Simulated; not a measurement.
# Ta2As3: a trial structure relaxed, part 3 of 3

Aim: relax Ta2As3 from this start, Mg3P2 type (Pn-3m, No. 224), and see where it ends.

DFT PBE, scalar-relativistic, plane waves, PAW. The steps go on from the part before.

## (4) Full relaxation

Input file input.yaml:

```yaml
crystal:
  lattice:
    - [6.125555734, 0.0, 0.0]
    - [0.0, 6.125555734, 0.0]
    - [0.0, 0.0, 6.125555734]
  atoms:
    - { symbol: Ta, position: [0.25, 0.25, 0.25] }
    - { symbol: Ta, position: [0.25, 0.75, 0.75] }
    - { symbol: Ta, position: [0.75, 0.75, 0.25] }
    - { symbol: Ta, position: [0.75, 0.25, 0.75] }
    - { symbol: As, position: [0.0, 0.5, 0.5] }
    - { symbol: As, position: [0.0, 0.5, 0.0] }
    - { symbol: As, position: [0.5, 0.0, 0.5] }
    - { symbol: As, position: [0.0, 0.0, 0.5] }
    - { symbol: As, position: [0.5, 0.0, 0.0] }
    - { symbol: As, position: [0.5, 0.5, 0.0] }
basis:
  ecutwfc: 420
kpoints:
  mp_grid: { grid: [6, 6, 6] }
hamiltonian:
  xc: pbe
scf:
  occupations: { method: gaussian, width: 0.1 }
output:
  forces: true
  stress: true
  eigenvalues: true
relax:
  adjacent_minimum: "off"
  f_tol: 0.01
  max_steps: 80
  cell: { stress_tol: 0.05 }
```

On the command line:

```
> dft run input.yaml --threads 1 --pin off --max-ram 2560MiB --backend cpu --events-out ev --progress --plain --runs-dir out
```

Standard output:

```text
Warning: RAYON_NUM_THREADS=1 ignored (pool sized by the plan → 1); use --threads N
Engine: dft, x86_64-unknown-linux-gnu
Pseudopotentials: kind: paw
Pseudopotential: Ta, paw, valence charge 13, recommended cutoff 420 eV (normal), Ta.paw
Pseudopotential: As, paw, valence charge 15, recommended cutoff 420 eV (normal), As.paw
Functional definition: PBE
  parameter kappa = 0.804
  parameter beta = 0.06672455060314922
  exchange = pbe_x(kappa = kappa, mu = beta*pi^2/3)
  correlation = pbe_c(beta = beta)
Crystal: 10 atoms, lattice volume = 229.846 Å³
Basis set: ecut = 420 eV, 4457 PW (Γ), exchange–correlation on 90×90×90 points (8 copies of the dense FFT grid, shifted against one another)
Bands: 86, of which v1, the nominal top of the filled ones, is band 71 counted from 1 (70 counted from 0)
Symmetry: 48 space group operations
Space group: Pn-3m (ITA 224), of the structure as read, at distance tolerance 6.1e-5 Å
k-points: 20 of 216
Non-local potential: Ta, projectors of the file, l = 0: 3, l = 1: 2, l = 2: 2, l = 3: 1
Non-local potential: As, projectors of the file, l = 0: 2, l = 1: 2, l = 2: 3, l = 3: 1
PAW form: soft (Blöchl's): semilocal exchange-correlation on the pseudo side does not see the compensation charge
PAW one-centre angular grid: Ta, 590 points (default); XC on 64 Gauss nodes
PAW one-centre angular grid: As, 590 points (default); XC on 64 Gauss nodes
Initial density: superposition of atomic densities (neutral atoms: chi_scale 0, normalization atom), corrected by the library's trained network
Initial wavefunctions: pseudopotential atomic-orbital guess
Functional: x = pbe(κ = 0.804, μ = 0.2195149727645171), c = pbe(β = 0.06672455060314922)
SCF iter   1: F=—  HF=-68861.434069 eV  |F-HF|=—  |Δ(HF+E_count)|=         —  Δρ=7.93e-3  dr2=1.10e-1  ethr=1.77e-3  ⟨swp⟩=6.3  Hψ=6318  notcnv=0
preconditioner: auto → LDOS  [metal: Δε(μ)=0.012 eV  Ē_g=6.389 eV  σ=0.100 eV  W_gap=0.07  n_scr=80 (ndim 8)  ℏωp=17.3 eV  f_vac=0.034  D(μ)=10.32/eV (n_scr^D=80)  β→1.0]
SCF iter   2: F=—  HF=-68861.427287 eV  |F-HF|=—  |Δ(HF+E_count)|=   6.78e-3  Δρ=2.60e-3  dr2=1.41e-2  ethr=7.73e-5  ⟨swp⟩=2.0  Hψ=2521  notcnv=0  defer=51
SCF iter   3: F=—  HF=-68861.425016 eV  |F-HF|=—  |Δ(HF+E_count)|=   2.27e-3  Δρ=4.53e-4  dr2=4.23e-4  ethr=9.94e-6  ⟨swp⟩=2.0  Hψ=3065  notcnv=0  defer=51
SCF iter   4: F=—  HF=-68861.425174 eV  |F-HF|=—  |Δ(HF+E_count)|=   1.58e-4  Δρ=8.64e-5  dr2=1.45e-5  ethr=2.98e-7  ⟨swp⟩=2.0  Hψ=2996  notcnv=0  defer=51
SCF iter   5: F=—  HF=-68861.425082 eV  |F-HF|=—  |Δ(HF+E_count)|=   9.23e-5  Δρ=3.93e-5  dr2=3.21e-6  ethr=1.02e-8  ⟨swp⟩=2.0  Hψ=2994  notcnv=0  defer=51
SCF iter   6: F=—  HF=-68861.425086 eV  |F-HF|=—  |Δ(HF+E_count)|=   3.70e-6  Δρ=1.01e-5  dr2=1.41e-7  ethr=2.26e-9  ⟨swp⟩=3.0  Hψ=3300  notcnv=0  defer=51
SCF iter   7: F=-68861.425086 eV  HF=-68861.425086 eV  |F-HF|=3.32e-9  |Δ(HF+E_count)|=   3.23e-7  Δρ=1.49e-6  dr2=3.89e-9  ethr=7.04e-11  ⟨swp⟩=9.7  Hψ=6317  notcnv=0
SCF 1 converged in 7 iterations: F = -68861.425086 eV  dr2 = 3.89e-9
relax step   1: F+E_penalty+E_count = -68861.42508616 eV  Δ(F+E_penalty+E_count) = +0.000e0 eV  max|allowed force component| = 2.515e-18 eV/Å  Δτ_max = 0.0000 Å  P = -0.257 GPa  Ω = 229.846 Å³  (7 SCF iters, dr2 threshold 1.00e-7 eV, accepted)
Crystal: 10 atoms, lattice volume = 228.609 Å³
Initial density: handed on by an earlier stage of this run
Initial wavefunctions: those handed on with the density
iter 1 solved again at ethr=6.38e-7 eV; its pass at ethr=3.10e-3 eV (dr2=9.06e-4 eV) is discarded
SCF iter   1: F=—  HF=-68861.425525 eV  |F-HF|=—  |Δ(HF+E_count)|=         —  Δρ=4.43e-4  dr2=9.17e-4  ethr=6.38e-7  ⟨swp⟩=2.0  Hψ=7141  notcnv=0
preconditioner: auto → LDOS  [metal: Δε(μ)=0.004 eV  Ē_g=6.432 eV  σ=0.100 eV  W_gap=0.02  n_scr=80 (ndim 8)  ℏωp=17.4 eV  f_vac=0.028  D(μ)=10.10/eV (n_scr^D=80)  β→1.0]
SCF iter   2: F=—  HF=-68861.425333 eV  |F-HF|=—  |Δ(HF+E_count)|=   1.93e-4  Δρ=1.67e-4  dr2=6.10e-5  ethr=6.38e-7  ⟨swp⟩=2.0  Hψ=2130  notcnv=0
SCF iter   3: F=—  HF=-68861.425244 eV  |F-HF|=—  |Δ(HF+E_count)|=   8.91e-5  Δρ=5.06e-5  dr2=1.17e-5  ethr=4.30e-8  ⟨swp⟩=2.8  Hψ=3228  notcnv=0
SCF iter   4: F=—  HF=-68861.425243 eV  |F-HF|=—  |Δ(HF+E_count)|=   9.70e-7  Δρ=1.64e-5  dr2=1.14e-6  ethr=8.21e-9  ⟨swp⟩=2.0  Hψ=3070  notcnv=0
SCF iter   5: F=-68861.425241 eV  HF=-68861.425241 eV  |F-HF|=3.37e-8  |Δ(HF+E_count)|=   1.13e-6  Δρ=4.74e-6  dr2=8.05e-8  ethr=1.16e-10  ⟨swp⟩=6.5  Hψ=6916  notcnv=0
SCF 2 converged in 5 iterations: F = -68861.425241 eV  dr2 = 8.05e-8
relax step   2: F+E_penalty+E_count = -68861.42524145 eV  Δ(F+E_penalty+E_count) = -1.553e-4 eV  max|allowed force component| = 4.205e-18 eV/Å  Δτ_max = 0.0000 Å  P = +0.280 GPa  Ω = 228.609 Å³  energy of the carried Pulay correction = +2.379e-4 eV  (5 SCF iters, dr2 threshold 1.65e-7 eV, rejected (line search))
Crystal: 10 atoms, lattice volume = 229.253 Å³
iter 1 solved again at ethr=1.72e-7 eV; its pass at ethr=3.10e-3 eV (dr2=2.45e-4 eV) is discarded
SCF iter   1: F=—  HF=-68861.425809 eV  |F-HF|=—  |Δ(HF+E_count)|=         —  Δρ=2.29e-4  dr2=2.45e-4  ethr=1.72e-7  ⟨swp⟩=2.0  Hψ=7145  notcnv=0
preconditioner: auto → LDOS  [metal: Δε(μ)=0.009 eV  Ē_g=6.423 eV  σ=0.100 eV  W_gap=0.05  n_scr=80 (ndim 8)  ℏωp=17.3 eV  f_vac=0.029  D(μ)=10.07/eV (n_scr^D=80)  β→1.0]
SCF iter   2: F=—  HF=-68861.425768 eV  |F-HF|=—  |Δ(HF+E_count)|=   4.03e-5  Δρ=8.79e-5  dr2=1.74e-5  ethr=1.72e-7  ⟨swp⟩=2.0  Hψ=2141  notcnv=0
SCF iter   3: F=—  HF=-68861.425756 eV  |F-HF|=—  |Δ(HF+E_count)|=   1.22e-5  Δρ=2.61e-5  dr2=3.11e-6  ethr=1.22e-8  ⟨swp⟩=3.0  Hψ=3527  notcnv=0
SCF iter   4: F=—  HF=-68861.425678 eV  |F-HF|=—  |Δ(HF+E_count)|=   7.81e-5  Δρ=8.26e-6  dr2=2.92e-7  ethr=2.19e-9  ⟨swp⟩=2.0  Hψ=3069  notcnv=0
SCF iter   5: F=—  HF=-68861.425678 eV  |F-HF|=—  |Δ(HF+E_count)|=   3.01e-7  Δρ=2.44e-6  dr2=2.06e-8  ethr=2.06e-10  ⟨swp⟩=2.0  Hψ=3076  notcnv=0
SCF iter   6: F=—  HF=-68861.425678 eV  |F-HF|=—  |Δ(HF+E_count)|=   2.34e-9  Δρ=5.77e-7  dr2=9.63e-10  ethr=1.45e-11  ⟨swp⟩=2.6  Hψ=3451  notcnv=0
SCF iter   7: F=-68861.425678 eV  HF=-68861.425678 eV  |F-HF|=7.28e-11  |Δ(HF+E_count)|=  2.76e-10  Δρ=1.32e-7  dr2=3.91e-11  ethr=1.00e-12  ⟨swp⟩=4.8  Hψ=5739  notcnv=0
SCF 3 converged in 7 iterations: F = -68861.425678 eV  dr2 = 3.91e-11
relax step   3: F+E_penalty+E_count = -68861.42567782 eV  Δ(F+E_penalty+E_count) = -5.917e-4 eV  max|allowed force component| = 4.026e-18 eV/Å  Δτ_max = 0.0000 Å  P = -0.001 GPa  Ω = 229.253 Å³  energy of the carried Pulay correction = +1.139e-4 eV  (7 SCF iters, accepted)
Initial wavefunctions: pseudopotential atomic-orbital guess (no wavefunctions were taken with the density)
iter 1 solved again at ethr=7.44e-8 eV; its pass at ethr=3.10e-3 eV (dr2=1.06e-4 eV) is discarded
SCF iter   1: F=—  HF=-68861.425633 eV  |F-HF|=—  |Δ(HF+E_count)|=         —  Δρ=3.25e-6  dr2=3.28e-9  ethr=7.44e-8  ⟨swp⟩=3.1  Hψ=11186  notcnv=0
eigensolver tolerance schedule: the retry pair's looser diagonalisation over-reported the residual by 32154.96 of it (diagonalisation noise at 3.38 of the residual, at the tolerance the schedule requests for it); recorded, not acted on — ethr = c·dr2/N_el stays at c = 1.0e-1
preconditioner: auto → LDOS  [metal: Δε(μ)=0.008 eV  Ē_g=6.422 eV  σ=0.100 eV  W_gap=0.04  n_scr=80 (ndim 8)  ℏωp=17.3 eV  f_vac=0.028  D(μ)=10.09/eV (n_scr^D=80)  β→1.0]
SCF iter   2: F=—  HF=-68861.425558 eV  |F-HF|=—  |Δ(HF+E_count)|=   7.56e-5  Δρ=7.77e-7  dr2=1.74e-9  ethr=2.31e-12  ⟨swp⟩=3.3  Hψ=4658  notcnv=0
SCF iter   3: F=—  HF=-68861.425558 eV  |F-HF|=—  |Δ(HF+E_count)|=   3.38e-9  Δρ=2.99e-7  dr2=1.48e-10  ethr=1.23e-12  ⟨swp⟩=2.0  Hψ=3071  notcnv=0
SCF iter   4: F=-68861.425558 eV  HF=-68861.425558 eV  |F-HF|=1.46e-11  |Δ(HF+E_count)|=  7.28e-11  Δρ=5.57e-8  dr2=6.99e-12  ethr=1.00e-12  ⟨swp⟩=5.5  Hψ=6210  notcnv=0
SCF 4 converged in 4 iterations: F = -68861.425558 eV  dr2 = 6.99e-12
relax step   4: F+E_penalty+E_count = -68861.42555781 eV  Δ(F+E_penalty+E_count) = +1.200e-4 eV  max|allowed force component| = 4.055e-18 eV/Å  Δτ_max = 0.0000 Å  P = -0.001 GPa  Ω = 229.253 Å³  stress off target by 1.44e-3 GPa  SCF on the basis re-selected at this cell (its energy is not comparable with the rows above)  (4 SCF iters)
basis re-selected at this cell: Δ(F+E_penalty+E_count) = +1.200e-4 eV, ΔP = -0.000 GPa vs the last step (what re-selecting the basis moved, of the pressure what is left beyond the Pulay correction that the steps carried, after the strain that the cell walked since its last selection, with what the two solves' SCF thresholds leave and, on support functions, any second-order correction that the steps lacked; it is no measure of the basis error at this ecutwfc). This SCF's stress stands 1.44e-3 GPa from its target on what of the cell is left free (relax.cell.stress_tol is 5.00e-2 GPa) and its largest allowed force component is 4.05e-18 eV/Å (relax.f_tol is 1.00e-2 eV/Å): within both
SCF converged after 4 iterations
Free energy (F): -68861.425558 eV
Harris-Foulkes:  -68861.425558 eV  (|F-HF|=1.46e-11)
Internal energy: -68861.375129 eV  (E = F + TS)
E sigma→0 (E₀):  -68861.400343 eV
Entropy (-TS):   -0.050429 eV (-5.043 meV/atom)
Fermi energy:    11.642860 eV
--- Per-component energies (eV) ---
  E_band       = -2114.057868
  E_kinetic    = 2079.243541
  E_local      = -14607.926920  (includes V_loc(G=0)·N_el)
  E_nonlocal   = -3964.371184
  E_hartree    = 7363.256068
  E_xc         = -1344.841757
  E_vxc        = -1286.228423  (∫ρ·V_xc dr)
  E_paw        = -44598.674730  (= ΣΔE_a)
  E_vpaw       = 938.712590  (= ΣTr[D̂ρ^β])
  E_aug_tail   = 0.000684  (compensation charges beyond the density's cutoff)
  E_ewald      = -13788.060832
  E_smearing   = -0.050429  (= −TS)
  E_closure    = 0.000000  (closes the sum)
  Σ components = -68861.425558   (vs F -68861.425558, Δ=0.00e0)
--- Forces (eV/Å), atoms counted from 1 ---
  atom   1  Ta     0.00000000     0.00000000     0.00000000
  atom   2  Ta    -0.00000000     0.00000000     0.00000000
  atom   3  Ta     0.00000000     0.00000000     0.00000000
  atom   4  Ta     0.00000000     0.00000000     0.00000000
  atom   5  As    -0.00000000     0.00000000     0.00000000
  atom   6  As    -0.00000000     0.00000000     0.00000000
  atom   7  As    -0.00000000    -0.00000000    -0.00000000
  atom   8  As     0.00000000     0.00000000    -0.00000000
  atom   9  As     0.00000000    -0.00000000    -0.00000000
  atom  10  As    -0.00000000    -0.00000000     0.00000000
  max |Σ_I F_I| component: 2.46e-18 eV/Å
--- Stress (GPa, compression-positive) ---
       -0.001439      -0.000000       0.000000
       -0.000000      -0.001439       0.000000
        0.000000       0.000000      -0.001439
  P = ⅓ Tr σ = -0.0014 GPa (-0.014 kbar)
--- Band table (eV; the first three rows and the last of 20) ---
  k-point 0: bands = ["-57.0417", "-57.0412", "-57.0412", "-57.0412", "-23.9749", "-23.9749", "-23.9749", "-23.9138", "-23.9138", "-23.9138", "-23.9026", "-23.8974", "-23.8974", "-23.8974", "-23.8942", "-23.8942", "-23.8925", "-23.8925", "-23.8925", "-23.8834", "-23.8834", "-23.8590", "-23.8498", "-23.8477", "-23.8477", "-23.8477", "-23.8475", "-23.8475", "-23.8475", "-23.8287", "-23.8222", "-23.8222", "-23.8164", "-23.8164", "-23.6553", "-23.6362", "-23.6362", "-23.6362", "-23.4941", "-23.4941", "-23.4159", "-23.4159", "-23.4159", "-23.3804", "-23.3804", "-23.3804", "-1.5961", "0.3214", "0.3214", "1.2280", "1.2280", "2.6298", "5.1865", "5.1865", "5.1865", "7.5779", "7.5779", "7.5779", "7.7604", "7.7604", "7.7604", "9.7316", "9.7375", "9.7375", "9.7375", "10.3334", "10.3334", "10.3334", "10.9956", "10.9956", "10.9956", "11.4816", "11.4816", "12.3755", "12.3755", "12.3755", "12.5677", "12.5677", "12.5677", "13.2575", "14.1905", "14.1905", "14.1905", "15.0055", "15.0055", "16.8559"]
  k-point 1: bands = ["-57.0416", "-57.0412", "-57.0412", "-57.0412", "-23.9722", "-23.9722", "-23.9705", "-23.9203", "-23.9203", "-23.9109", "-23.9017", "-23.9013", "-23.8982", "-23.8982", "-23.8965", "-23.8943", "-23.8920", "-23.8861", "-23.8861", "-23.8835", "-23.8813", "-23.8602", "-23.8599", "-23.8513", "-23.8501", "-23.8501", "-23.8476", "-23.8476", "-23.8393", "-23.8285", "-23.8227", "-23.8220", "-23.8173", "-23.8170", "-23.6539", "-23.6374", "-23.6355", "-23.6355", "-23.4882", "-23.4853", "-23.4206", "-23.4142", "-23.4142", "-23.3871", "-23.3822", "-23.3822", "-1.4988", "0.1493", "0.3685", "1.1477", "1.2810", "2.4012", "5.2879", "5.2879", "5.6845", "7.3154", "7.3154", "7.7866", "7.8305", "7.8305", "7.8669", "9.1619", "9.3462", "9.3462", "10.1862", "10.2240", "10.6003", "10.6003", "11.1057", "11.2212", "11.3556", "11.3556", "11.5324", "12.1905", "12.3036", "12.4329", "12.4329", "12.6645", "12.6645", "13.4727", "13.8030", "14.1274", "14.1274", "15.0033", "15.3378", "16.3000"]
  k-point 2: bands = ["-57.0415", "-57.0413", "-57.0412", "-57.0412", "-23.9654", "-23.9654", "-23.9580", "-23.9316", "-23.9316", "-23.9189", "-23.9034", "-23.8997", "-23.8990", "-23.8990", "-23.8945", "-23.8931", "-23.8867", "-23.8848", "-23.8824", "-23.8756", "-23.8756", "-23.8713", "-23.8620", "-23.8590", "-23.8566", "-23.8566", "-23.8475", "-23.8475", "-23.8321", "-23.8281", "-23.8236", "-23.8212", "-23.8198", "-23.8184", "-23.6501", "-23.6407", "-23.6340", "-23.6340", "-23.4726", "-23.4623", "-23.4338", "-23.4100", "-23.4100", "-23.4060", "-23.3865", "-23.3865", "-1.2168", "-0.2805", "0.5046", "0.9480", "1.4362", "2.0149", "5.5693", "5.5693", "6.7666", "6.8016", "6.8016", "7.9414", "7.9414", "8.2015", "8.3423", "8.5702", "8.8543", "8.8543", "9.7435", "9.9695", "11.0104", "11.0247", "11.0247", "11.3991", "11.6763", "11.7737", "11.8265", "11.8265", "12.1185", "12.5434", "12.5434", "12.6231", "12.9836", "12.9836", "13.8350", "13.8350", "14.6438", "15.0476", "15.4754", "15.7373"]
  k-point 19: bands = ["-57.0413", "-57.0413", "-57.0413", "-57.0412", "-23.9729", "-23.9729", "-23.9425", "-23.9425", "-23.9425", "-23.9064", "-23.9064", "-23.9064", "-23.9030", "-23.8919", "-23.8915", "-23.8915", "-23.8813", "-23.8813", "-23.8813", "-23.8783", "-23.8783", "-23.8783", "-23.8481", "-23.8481", "-23.8481", "-23.8478", "-23.8478", "-23.8478", "-23.8248", "-23.8248", "-23.8248", "-23.8217", "-23.8217", "-23.8217", "-23.6772", "-23.6379", "-23.6379", "-23.6379", "-23.4778", "-23.4778", "-23.4778", "-23.3929", "-23.3929", "-23.3828", "-23.3828", "-23.3828", "-0.0770", "-0.0770", "-0.0770", "0.7416", "0.7416", "0.7416", "6.3069", "7.4704", "7.4704", "7.4704", "7.6114", "7.8884", "7.8884", "8.2447", "8.2447", "8.2447", "10.0237", "10.0237", "10.0237", "10.2459", "10.2459", "10.2459", "10.5618", "10.5618", "11.1812", "11.3502", "11.3502", "11.3502", "11.7894", "11.7894", "11.8891", "11.8891", "11.8891", "12.5730", "12.5730", "12.5730", "15.1356", "15.1356", "15.1356", "15.8487"]
--- Relaxed structure (3 steps of the walk, 2 accepted, 1 SCFs on fresh bases) ---
  F+E_penalty+E_count = -68861.42555781 eV   max|allowed force component| = 4.055e-18 eV/Å   (the final SCF, on the basis selected at the relaxed cell)
  cell:  # Å, volume = 229.2530 Å³
    - [6.120285733678757, -1.925929944387236e-34, -6.419766481290786e-35]
    - [-1.925929944387236e-34, 6.120285733678757, 0.0]
    - [0.0, 0.0, 6.120285733678757]
  atoms:
    - { symbol: Ta, position: [0.25000000000000006, 0.25000000000000006, 0.25000000000000006] }
    - { symbol: Ta, position: [0.25000000000000006, 0.7500000000000001, 0.7500000000000001] }
    - { symbol: Ta, position: [0.7500000000000001, 0.7500000000000001, 0.25000000000000006] }
    - { symbol: Ta, position: [0.7500000000000001, 0.25000000000000006, 0.7500000000000001] }
    - { symbol: As, position: [7.361797020120812e-36, 0.5000000000000001, 0.5000000000000001] }
    - { symbol: As, position: [-4.9842835378824325e-37, 0.5000000000000001, -7.061921234371416e-36] }
    - { symbol: As, position: [0.5000000000000001, 7.281966606167055e-37, 0.5000000000000001] }
    - { symbol: As, position: [2.121646770848108e-36, 7.281966606167047e-37, 0.5000000000000001] }
    - { symbol: As, position: [0.5000000000000001, -7.132028713292349e-36, -3.131808547416889e-36] }
    - { symbol: As, position: [0.5000000000000001, 0.5000000000000001, 7.983041395376383e-37] }
```

It took 66 s on 1 thread of Intel Xeon 6975P-C (Granite Rapids), shared host; peak memory 0.71 GiB.

The steps of the relaxation:

```
step  energy from step 1 (eV/cell)  largest force component (eV/Å)  pressure (GPa)  volume (Å³)
   1                        0.0000                          0.0000           -0.26       229.85
   2                       -0.0002                          0.0000            0.28       228.61
   3                       -0.0006                          0.0000            0.00       229.25
   4                       -0.0005                          0.0000            0.00       229.25
```

Step 1 is the start. Step 4 repeats the geometry before it on a plane-wave basis chosen anew for that cell, so its energy need not be comparable with the rows above. Step 2 was tried and not accepted.

|  | before | after | change |
| --- | --- | --- | --- |
| a (Å) | 6.126 | 6.120 | -0.1 % |
| b (Å) | 6.126 | 6.120 | -0.1 % |
| c (Å) | 6.126 | 6.120 | -0.1 % |
| volume (Å³/atom) | 22.98 | 22.93 | -0.3 % |
| shortest distance (Å) | 2.652 | 2.650 | -0.1 % |
| space group (0.01 Å) | Pn-3m | Pn-3m | same |

The run keeps the 48 symmetry operations of the start, so it could not have lowered the symmetry.

## (5) Results

The summary covers parts 1 to 3. Changes of volume or cell count from the first structure of part 1.

Formation energies count from the elements, computed with the same settings in runs not shown here.

```
                          quantity                                                                      value
                              cell  a = 6.120 Å, b = 6.120 Å, c = 6.120 Å, α = 90.00°, β = 90.00°, γ = 90.00°
                       space group                                                            Pn-3m (No. 224)
                            volume                                                              22.93 Å³/atom
                   gap on the mesh                                                               none (metal)
formation energy from the elements                                                             +0.442 eV/atom
```

**Reading.** The space group stayed Pn-3m, and from the first guess the volume went from 21.97 to 22.93 Å³/atom. The formation energy of +0.44 eV/atom is positive, so the elements lie lower than this structure; another structure of the compound can lie lower. The runs treat Ta without spin-orbit coupling.
